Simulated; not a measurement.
# HfBrN: a N atom hops into a vacancy

Aim: the barrier for N3 to jump 2.84 Å into the empty N site beside it, in a 2×2×1 supercell of HfBrN with one N atom removed. The band relaxes its own ends first.

All numbers below are computed with an electronic-structure code (DFT PBE, plane waves, PAW, scalar-relativistic, no spin polarisation).

### 1 The structure to begin with

The cell holds 23 atoms (Br8Hf8N7): a = 8.357 Å, b = 7.229 Å, c = 8.774 Å, α = 90.00°, β = 90.00°, γ = 90.00°.

The empty site lies at (1.04, 0.89, -0.36) Å, and N3 starts at (3.12, 2.71, 0.31) Å. All atoms were shaken by about 0.02 Å to break the symmetry.

Coordinates:

```xyz
23
Lattice="8.3571 0.0000 0.0000 0.0000 7.2291 0.0000 0.0000 0.0000 8.7743" Properties=species:S:1:pos:R:3 pbc="T T T"
Br    1.0271    0.8674    2.9347
Br    3.1650    2.7539    5.8135
N     3.1223    2.7086    0.3089
Hf    1.0558    2.7181    0.8547
Hf    3.1469    0.9243    7.9259
Br    1.0562    4.4773    2.9627
Br    3.1204    6.2860    5.8291
N     1.0402    4.5286    8.4166
N     3.1418    6.3160    0.3490
Hf    1.0095    6.3441    0.9132
Hf    3.0846    4.5088    7.9127
Br    5.2536    0.8794    2.9648
Br    7.2909    2.7485    5.8018
N     5.2307    0.8849    8.3880
N     7.3167    2.6850    0.3725
Hf    5.2224    2.7003    0.8584
Hf    7.3194    0.8943    7.9080
Br    5.2307    4.5159    2.9792
Br    7.3517    6.3315    5.7957
N     5.2432    4.5083    8.4537
N     7.3015    6.3307    0.3594
Hf    5.2409    6.2965    0.9042
Hf    7.2722    4.5648    7.9008
```

### 2 Nudged elastic band

crystal.atoms is the first end and neb.final_atoms the second, which differs in N3 alone.

Input file input.yaml:

```yaml
crystal:
  lattice:
    - [8.35708, 0.0, 0.0]
    - [0.0, 7.229134, 0.0]
    - [0.0, 0.0, 8.774274]
  atoms:
    - { symbol: Br, position: [0.12289666, 0.11997983, 0.33446723] }
    - { symbol: Br, position: [0.37872275, 0.38095118, 0.66256159] }
    - { symbol: "N", position: [0.37360555, 0.37467362, 0.03520419] }
    - { symbol: Hf, position: [0.1263371, 0.37599914, 0.09741201] }
    - { symbol: Hf, position: [0.37655581, 0.1278592, 0.90331303] }
    - { symbol: Br, position: [0.1263889, 0.61934065, 0.33766066] }
    - { symbol: Br, position: [0.37338266, 0.86953831, 0.6643356] }
    - { symbol: "N", position: [0.12446478, 0.62644147, 0.95923668] }
    - { symbol: "N", position: [0.37594594, 0.8736884, 0.03977168] }
    - { symbol: Hf, position: [0.12079306, 0.8775758, 0.10407291] }
    - { symbol: Hf, position: [0.36910001, 0.62370125, 0.90180129] }
    - { symbol: Br, position: [0.62864004, 0.12165004, 0.33789363] }
    - { symbol: Br, position: [0.87242595, 0.38020281, 0.66122753] }
    - { symbol: "N", position: [0.62590045, 0.12240302, 0.95598209] }
    - { symbol: "N", position: [0.87551121, 0.37141317, 0.0424495] }
    - { symbol: Hf, position: [0.62490845, 0.37353306, 0.09782779] }
    - { symbol: Hf, position: [0.87583671, 0.12370278, 0.90126934] }
    - { symbol: Br, position: [0.62590489, 0.62467918, 0.33953556] }
    - { symbol: Br, position: [0.8796969, 0.87583147, 0.66053659] }
    - { symbol: "N", position: [0.62739982, 0.623625, 0.96346905] }
    - { symbol: "N", position: [0.87368994, 0.87571982, 0.04095937] }
    - { symbol: Hf, position: [0.6271253, 0.87098492, 0.10304784] }
    - { symbol: Hf, position: [0.87018164, 0.63144167, 0.90045001] }
kpoints:
  mp_grid: { grid: [2, 2, 2] }
magnetization:
  spin_polarized: false
scf:
  occupations: { method: gaussian, width: 0.1 }
hamiltonian:
  pseudopotentials: { kind: paw }
  xc: pbe
basis:
  ecutwfc: 420
neb:
  images: 3
  relax_end_points: true
  climbing: true
  f_tol: 0.05
  max_iterations: 40
  order_check: false
  final_atoms:
    - { symbol: Br, position: [0.12289666, 0.11997983, 0.33446723] }
    - { symbol: Br, position: [0.37872275, 0.38095118, 0.66256159] }
    - { symbol: "N", position: [0.12459433, 0.1229858, -0.04051927] }
    - { symbol: Hf, position: [0.1263371, 0.37599914, 0.09741201] }
    - { symbol: Hf, position: [0.37655581, 0.1278592, 0.90331303] }
    - { symbol: Br, position: [0.1263889, 0.61934065, 0.33766066] }
    - { symbol: Br, position: [0.37338266, 0.86953831, 0.6643356] }
    - { symbol: "N", position: [0.12446478, 0.62644147, 0.95923668] }
    - { symbol: "N", position: [0.37594594, 0.8736884, 0.03977168] }
    - { symbol: Hf, position: [0.12079306, 0.8775758, 0.10407291] }
    - { symbol: Hf, position: [0.36910001, 0.62370125, 0.90180129] }
    - { symbol: Br, position: [0.62864004, 0.12165004, 0.33789363] }
    - { symbol: Br, position: [0.87242595, 0.38020281, 0.66122753] }
    - { symbol: "N", position: [0.62590045, 0.12240302, 0.95598209] }
    - { symbol: "N", position: [0.87551121, 0.37141317, 0.0424495] }
    - { symbol: Hf, position: [0.62490845, 0.37353306, 0.09782779] }
    - { symbol: Hf, position: [0.87583671, 0.12370278, 0.90126934] }
    - { symbol: Br, position: [0.62590489, 0.62467918, 0.33953556] }
    - { symbol: Br, position: [0.8796969, 0.87583147, 0.66053659] }
    - { symbol: "N", position: [0.62739982, 0.623625, 0.96346905] }
    - { symbol: "N", position: [0.87368994, 0.87571982, 0.04095937] }
    - { symbol: Hf, position: [0.6271253, 0.87098492, 0.10304784] }
    - { symbol: Hf, position: [0.87018164, 0.63144167, 0.90045001] }
```

Run with:

```
dft run input.yaml --threads 4 --pin off --max-ram 8192MiB --backend cpu --events-out ev --progress --plain --runs-dir out
```

What it wrote, cut to the lines that bear on the results:

```text
Warning: neb: disabling space-group detection — the band's intermediate images generally break the endpoint symmetry, so no spatial operation reduces the k-mesh or symmetrises the density, except that a semilocal band can use its path's symmetry ahead of convergence; time reversal is [...]
Warning: RAYON_NUM_THREADS=4 ignored (pool sized by the plan → 4); use --threads N
[...]
Pseudopotentials: kind: paw
Pseudopotential: Br, paw, valence charge 7, recommended cutoff 420 eV (normal), Br.paw
Pseudopotential: N, paw, valence charge 5, recommended cutoff 420 eV (normal), N.paw
Pseudopotential: Hf, paw, valence charge 26, recommended cutoff 420 eV (normal), Hf.paw
Functional definition: PBE
[...]
parallel-image band execution: 3 concurrent image workers
NEB image 0
Crystal: 23 atoms, lattice volume = 530.093 Å³
Basis set: ecut = 420 eV, 10383 PW (Γ), exchange–correlation on 120×100×120 points (8 copies of the dense FFT grid, shifted against one another)
Bands: 180, of which v1, the nominal top of the filled ones, is band 150 counted from 1 (149 counted from 0)
Symmetry: 1 space group operations
k-points: 8
[...]
SCF iter   1: F=—  HF=-150759.443852 eV  |F-HF|=—  |Δ(HF+E_count)|=         —  Δρ=3.71e-3  dr2=1.66e-1  ethr=1.77e-3  ⟨swp⟩=6.1  Hψ=5484  notcnv=0  defer=1
[...]
NSCF: frozen V_eff on 8 k-points
NEB image 4
[...]
NSCF: frozen V_eff on 8 k-points
NEB end point (image 0): max|allowed force component| = 1.520e0 eV/Å (the criterion of neb.relax_end_points is 1.000e-2)
NEB end point (image 4): max|allowed force component| = 1.783e0 eV/Å (the criterion of neb.relax_end_points is 1.000e-2)
NEB image 0, for its relaxation
[...]
NEB image 0, for its relaxation
[...]
NEB image 0, for its relaxation
[...]
SCF iter   1: F=—  HF=-150760.010612 eV  |F-HF|=—  |Δ(HF+E_count)|=         —  Δρ=9.11e-3  dr2=4.19e-1  ethr=1.41e-4  ⟨swp⟩=1.5  Hψ=5860  notcnv=0  defer=94
[...]
```

### 3 The output, continued

Output, continued, cut to the lines that bear on the results:

```text
SCF iter   2: F=—  HF=-150760.083525 eV  |F-HF|=—  |Δ(HF+E_count)|=   7.29e-2  Δρ=8.95e-3  dr2=6.74e-1  ethr=1.40e-4  ⟨swp⟩=3.0  Hψ=2594  notcnv=0  defer=94
[...]
NEB image 0, for its relaxation
[...]
NEB image 0, for its relaxation
[...]
NEB image 0, for its relaxation
[...]
NEB image 0
[...]
NSCF: frozen V_eff on 8 k-points
NEB end point (image 0): relaxed in 46 SCF iterations, 0.570815 eV lower, largest move of an atom 0.125 Å; not tested for a saddle point
NEB image 4, for its relaxation
[...]
NEB image 4, for its relaxation
[...]
NEB image 4, for its relaxation
[...]
NEB image 4, for its relaxation
[...]
NEB image 4, for its relaxation
[...]
SCF iter   7: F=-150759.984223 eV  HF=-150759.984223 eV  |F-HF|=4.43e-8  |Δ(HF+E_count)|=   1.26e-8  Δρ=3.20e-6  dr2=6.91e-8  ethr=3.34e-11  ⟨swp⟩=5.0  Hψ=5339  notcnv=0
[...]
NEB image 4, for its relaxation
```

### 4 More of the same log

Output, continued, cut to the lines that bear on the results:

```text
SCF iter   1: F=—  HF=-150759.985170 eV  |F-HF|=—  |Δ(HF+E_count)|=         —  Δρ=2.63e-4  dr2=2.78e-4  ethr=1.09e-6  ⟨swp⟩=4.0  Hψ=3239  notcnv=0  defer=172
[...]
NEB image 4
[...]
NSCF: frozen V_eff on 8 k-points
NEB end point (image 4): relaxed in 45 SCF iterations, 0.734022 eV lower, largest move of an atom 0.126 Å; not tested for a saddle point
NEB image 1
[...]
NEB image 2
[...]
NEB image 3
[...]
SCF iter  10: F=-150757.265265 eV  HF=-150757.265265 eV  |F-HF|=6.22e-8  |Δ(HF+E_count)|=   6.93e-9  Δρ=3.65e-6  dr2=9.97e-8  ethr=3.34e-11  ⟨swp⟩=4.9  Hψ=5097  notcnv=0
[...]
NEB iter   1: max|band force component| = 9.012e0 eV/Å  barrier→ = 6.2070 eV  barrier← = 6.2070 eV  Δτ_max = 0.1968 Å  (59 SCF iters)
[...]
NEB iter   6: max|band force component| = 5.372e-2 eV/Å  barrier→ = 2.5866 eV  barrier← = 2.5866 eV  CI = image 2  Δτ_max = 0.0081 Å  (27 SCF iters)
[...]
    - { symbol: Br, position: [0.9006219760282994, 0.377173380307005, 0.6769824816111976] }
    - { symbol: N, position: [0.6290297071544052, 0.12728026656971966, 0.9535782057404748] }
    - { symbol: N, position: [0.8710512736973057, 0.3717692213926281, 0.04699411039222207] }
    - { symbol: Hf, position: [0.6285462889554466, 0.3752777287691762, 0.09088291914052607] }
    - { symbol: Hf, position: [0.8715341016988662, 0.12377148558600899, 0.9096892822583721] }
    - { symbol: Br, position: [0.6230728075398246, 0.6242786185276391, 0.326516150636357] }
    - { symbol: Br, position: [0.8770108182670894, 0.8747681333552848, 0.674056316186806] }
    - { symbol: N, position: [0.6214058295675743, 0.6183665275611774, 0.9581509732183984] }
    - { symbol: N, position: [0.8786747247655742, 0.8806823608354285, 0.04242484755624453] }
    - { symbol: Hf, position: [0.6207462330114428, 0.8692598636160765, 0.08715091351954257] }
    - { symbol: Hf, position: [0.8793381660788852, 0.6297942588810587, 0.9134231768962413] }
```

It took 18 min on 4 threads of Arm Neoverse N1, shared host; peak memory 3.5 GiB.

### 5 Images and barrier

The 3 inner images lie between the fixed ends 0 and 4. Energy is taken from image 0, and the path length is the program's own coordinate along the band.

| image | path (Å) | energy (eV) | N3 x y z (Å) | band force (eV/Å) |
| --- | --- | --- | --- | --- |
| 0 | 0.000 | 0.0000 | 3.10 2.65 0.32 | - |
| 1 | 0.830 | 1.0298 | 2.69 2.34 0.11 | 0.032 |
| 2* | 1.659 | 2.5857 | 2.09 1.80 0.00 | 0.023 |
| 3 | 2.489 | 1.0313 | 1.49 1.26 -0.11 | 0.033 |
| 4 | 3.318 | 0.0000 | 1.08 0.96 -0.31 | - |

The star marks the climbing image.

image, energy (eV) and a bar:
```
        0      0.000 
        1      1.030 ############
        2      2.586 ##############################
        3      1.031 ############
        4      0.000
```

How the highest energy settled:

| iteration | highest image above image 0 (eV) | largest band force (eV/Å) |
| --- | --- | --- |
| 1 | 6.2070 | 9.012 |
| 2 | 3.2357 | 1.734 |
| 3 | 2.7842 | 0.907 |
| 4 | 2.6257 | 0.333 |
| 5 | 2.5963 | 0.208 |
| 6 | 2.5866 | 0.054 |
| 7 | 2.5857 | 0.033 |

Positions of all images (Å):

```xyz
23
Lattice="8.357 0.000 0.000 0.000 7.229 0.000 0.000 0.000 8.774" Properties=species:S:1:pos:R:3 pbc="T T T" image=0 dE=0.0000
Br    1.044    0.900    2.929
Br    3.063    2.723    5.873
N     3.099    2.652    0.316
Hf    1.045    2.730    0.889
Hf    3.201    0.901    7.926
Br    1.045    4.515    2.952
Br    3.066    6.306    5.873
N     1.045    4.515    8.541
N     3.099    6.378    0.316
Hf    1.045    6.300    0.889
Hf    3.116    4.515    7.978
Br    5.222    0.900    2.875
Br    7.381    2.723    5.873
N     5.223    0.901    8.345
N     7.348    2.652    0.316
Hf    5.223    2.712    0.800
Hf    7.245    0.901    7.926
Br    5.224    4.515    2.879
Br    7.384    6.307    5.873
N     5.223    4.515    8.445
N     7.348    6.378    0.316
Hf    5.223    6.318    0.800
Hf    7.331    4.515    7.978
23
Lattice="8.357 0.000 0.000 0.000 7.229 0.000 0.000 0.000 8.774" Properties=species:S:1:pos:R:3 pbc="T T T" image=1 dE=1.0298
Br    0.931    0.914    3.026
Br    3.302    2.715    5.749
N     2.685    2.343    0.113
Hf    0.934    2.746    1.038
Hf    3.258    0.822    7.729
Br    1.159    4.634    3.023
Br    3.023    6.165    5.764
N     1.028    4.535    8.618
N     3.094    6.332    0.191
Hf    1.085    6.347    0.883
Hf    3.043    4.420    7.928
Br    5.037    0.887    2.845
Br    7.552    2.738    5.947
N     5.231    0.914    8.344
N     7.278    2.690    0.404
Hf    5.230    2.690    0.784
Hf    7.290    0.897    7.986
Br    5.220    4.516    2.863
Br    7.344    6.335    5.919
N     5.162    4.463    8.422
N     7.326    6.369    0.369
Hf    5.180    6.298    0.767
Hf    7.331    4.546    8.032
23
Lattice="8.357 0.000 0.000 0.000 7.229 0.000 0.000 0.000 8.774" Properties=species:S:1:pos:R:3 pbc="T T T" image=2 dE=2.5857
Br    0.889    0.890    3.053
Br    3.290    2.718    5.727
N     2.090    1.804    0.003
Hf    0.853    2.794    1.132
Hf    3.327    0.813    7.648
Br    1.161    4.680    3.042
Br    3.018    6.156    5.737
N     1.062    4.531    8.633
N     3.118    6.306    0.146
Hf    1.120    6.395    0.877
Hf    3.059    4.442    7.903
Br    5.010    0.881    2.839
Br    7.527    2.727    5.940
N     5.257    0.920    8.367
N     7.279    2.688    0.412
Hf    5.253    2.713    0.797
Hf    7.283    0.895    7.982
Br    5.207    4.513    2.865
Br    7.329    6.324    5.914
N     5.193    4.470    8.407
N     7.343    6.367    0.372
Hf    5.188    6.284    0.765
Hf    7.349    4.553    8.015
23
Lattice="8.357 0.000 0.000 0.000 7.229 0.000 0.000 0.000 8.774" Properties=species:S:1:pos:R:3 pbc="T T T" image=3 dE=1.0313
Br    0.877    0.892    3.031
Br    3.248    2.694    5.753
N     1.495    1.265   -0.107
Hf    0.921    2.785    1.050
Hf    3.245    0.862    7.741
Br    1.156    4.671    3.015
Br    3.020    6.203    5.756
N     1.085    4.505    8.589
N     3.151    6.302    0.161
Hf    1.136    6.417    0.852
Hf    3.094    4.490    7.897
Br    4.984    0.869    2.832
Br    7.499    2.720    5.935
N     5.259    0.918    8.376
N     7.305    2.693    0.435
Hf    5.246    2.711    0.793
Hf    7.306    0.917    7.996
Br    5.192    4.502    2.861
Br    7.317    6.321    5.916
N     5.210    4.468    8.411
N     7.375    6.374    0.358
Hf    5.205    6.290    0.748
Hf    7.357    4.539    8.012
23
Lattice="8.357 0.000 0.000 0.000 7.229 0.000 0.000 0.000 8.774" Properties=species:S:1:pos:R:3 pbc="T T T" image=4 dE=0.0000
Br    1.113    0.884    2.906
Br    3.134    2.707    5.850
N     1.080    0.955   -0.311
Hf    0.978    2.707    0.854
Hf    3.134    0.877    7.890
Br    1.117    4.530    2.906
Br    3.134    6.322    5.827
N     1.080    4.459    8.463
N     3.134    6.322    0.239
Hf    1.063    6.322    0.801
Hf    3.134    4.537    7.890
Br    5.153    0.885    2.906
Br    7.313    2.707    5.904
N     5.189    0.955    8.463
N     7.313    2.707    0.434
Hf    5.291    2.707    0.854
Hf    7.313    0.896    7.979
Br    5.156    4.530    2.906
Br    7.313    6.322    5.901
N     5.189    4.459    8.463
N     7.313    6.322    0.334
Hf    5.206    6.322    0.801
Hf    7.313    4.519    7.979
```

### 6 Outcome

| quantity | value |
| --- | --- |
| relaxation of the ends | 0.571 eV lower, moves up to 0.12 Å; 0.734 eV lower, moves up to 0.13 Å |
| barrier forwards | 2.59 eV |
| barrier backwards | 2.59 eV |
| second end relative to first | 0.000 eV |
| highest image | 2 of 0 to 4, climbing |
| band iterations | 7 |

**Reading.** Along this path the system climbs 2.59 eV from the first end (100 kT at 300 K); with a typical attempt rate of 10^13 per second that is roughly 10^-30 events a second. The ends differ by 1 meV at most, as they were set up to be equivalent. The input switches the test of curvatures off, so the top was not shown to be a first-order saddle. In 23 atoms the vacancy feels its images, and neither cell size nor mesh was tested. The vacancy is neutral; in an ionic crystal a charged one is often the stable form, and its barrier can differ. The cell holds an odd number of electrons and is run without spin, so the carrier that the neutral vacancy leaves (a hole for a missing cation, an electron for a missing anion) is spread over both spins.
